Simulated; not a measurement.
A first try at a rigid scan of one bond length of BH3SSeSi, SMILES [SeH][SiH]1BS1, using the program through its Python package.

Run as a notebook:

```python
import warnings

import dft as az
import numpy as np
```

```python
warnings.simplefilter("ignore", az.DeckWarning)
```

```python
geometry_ang = [
    ("Se", (-1.3644, 1.3383, -0.9789)),
    ("Si", (0.3497, 0.2217, -0.1329)),
    ("B", (-0.1746, -0.908, 1.4273)),
    ("S", (0.1931, -1.7419, -0.3185)),
    ("H", (-0.8221, 1.2493, -2.4217)),
    ("H", (1.7375, 0.7292, -0.2177)),
    ("H", (0.1421, -0.9567, 2.5967)),
]
mol = az.Crystal.molecule()
for symbol, xyz in geometry_ang:
    mol = mol.atom(symbol, xyz)

symbols = [site.symbol for site in mol.cartesian_sites]
start = np.array([site.position_ang for site in mol.cartesian_sites])
axis = (start[4] - start[0]) / np.linalg.norm(start[4] - start[0])
moving = [4]
lengths, energies = [1.359, 1.42, 1.482, 1.544, 1.606, 1.667, 1.729, 1.822], []
for length in lengths:
    xyz = start.copy()
    xyz[moving] += (length - np.linalg.norm(start[4] - start[0])) * axis
    point = az.Crystal.molecule()
    for symbol, place in zip(symbols, xyz):
        point = point.atom(symbol, place.tolist())
    setup = point.calculation()
    setup = setup.basis(gaussian="def2-SVP")
    setup = setup.functional("HF")
    setup = setup.basis(500)
    r = setup.run().report
    energies.append(r["free_energy_ev"])
    print(f"r = {length:6.3f} A  E = {energies[-1]:.5f} eV  <S^2> = {abs(r['mean_field']['state']['spin_squared']):.3f}")
```

    Traceback (most recent call last):
      File "<cell 3>", line 29, in <module>
        r = setup.run().report
            ~~~~~~~~~^^
      ...
    dft.RefusalError: invalid value for `basis.gaussian`: such a run doesn't read basis.ecutwfc; remove what it names

Find the fault and give the corrected session.

The fault: a plane-wave cutoff beside a Gaussian basis. The change:

```diff
--- before
+++ after
@@
     setup = setup.functional("HF")
-    setup = setup.basis(500)
     r = setup.run().report
```

Run as a notebook:

(earlier cells as before)

In [3]:
```python
geometry_ang = [
    ("Se", (-1.3644, 1.3383, -0.9789)),
    ("Si", (0.3497, 0.2217, -0.1329)),
    ("B", (-0.1746, -0.908, 1.4273)),
    ("S", (0.1931, -1.7419, -0.3185)),
    ("H", (-0.8221, 1.2493, -2.4217)),
    ("H", (1.7375, 0.7292, -0.2177)),
    ("H", (0.1421, -0.9567, 2.5967)),
]
mol = az.Crystal.molecule()
for symbol, xyz in geometry_ang:
    mol = mol.atom(symbol, xyz)

symbols = [site.symbol for site in mol.cartesian_sites]
start = np.array([site.position_ang for site in mol.cartesian_sites])
axis = (start[4] - start[0]) / np.linalg.norm(start[4] - start[0])
moving = [4]
lengths, energies = [1.359, 1.42, 1.482, 1.544, 1.606, 1.667, 1.729, 1.822], []
for length in lengths:
    xyz = start.copy()
    xyz[moving] += (length - np.linalg.norm(start[4] - start[0])) * axis
    point = az.Crystal.molecule()
    for symbol, place in zip(symbols, xyz):
        point = point.atom(symbol, place.tolist())
    setup = point.calculation()
    setup = setup.basis(gaussian="def2-SVP")
    setup = setup.functional("HF")
    r = setup.run().report
    energies.append(r["free_energy_ev"])
    print(f"r = {length:6.3f} A  E = {energies[-1]:.5f} eV  <S^2> = {abs(r['mean_field']['state']['spin_squared']):.3f}")
```
```text
r =  1.359 A  E = -84686.79427 eV  <S^2> = 0.000
r =  1.420 A  E = -84686.91617 eV  <S^2> = 0.000
r =  1.482 A  E = -84686.92959 eV  <S^2> = 0.000
r =  1.544 A  E = -84686.85986 eV  <S^2> = 0.000
r =  1.606 A  E = -84686.72882 eV  <S^2> = 0.000
r =  1.667 A  E = -84686.55640 eV  <S^2> = 0.000
r =  1.729 A  E = -84686.34975 eV  <S^2> = 0.000
r =  1.822 A  E = -84686.00159 eV  <S^2> = 0.000
```

In [4]:
```python
fit = np.polynomial.Polynomial.fit(lengths, np.array(energies) - min(energies), 4).convert()
roots = [r.real for r in fit.deriv().roots() if abs(r.imag) < 1e-9 and fit.deriv(2)(r.real) > 0]
r_e = min(roots, key=lambda r: abs(r - lengths[int(np.argmin(energies))]))
print(f"minimum of the fit at {r_e:.4f} A, force constant {fit.deriv(2)(r_e):.2f} eV/A^2")
```
```text
minimum of the fit at 1.4595 A, force constant 24.08 eV/A^2
```

Notes:
- Total energies depend on the basis set; only differences at equal settings carry meaning.
- The rest of the molecule is held rigid at a force-field or estimated start geometry, and the basis set is modest; single-reference methods fail as a bond breaks.
- Hartree-Fock leaves correlation out, so bond, atomisation and ionisation energies come out well too low.
- The orbitals are restricted, so S² is zero by construction.
- Hardware and time: 14 s on 1 thread of Arm Neoverse V1, on a shared host, peak memory 0.25 GiB.
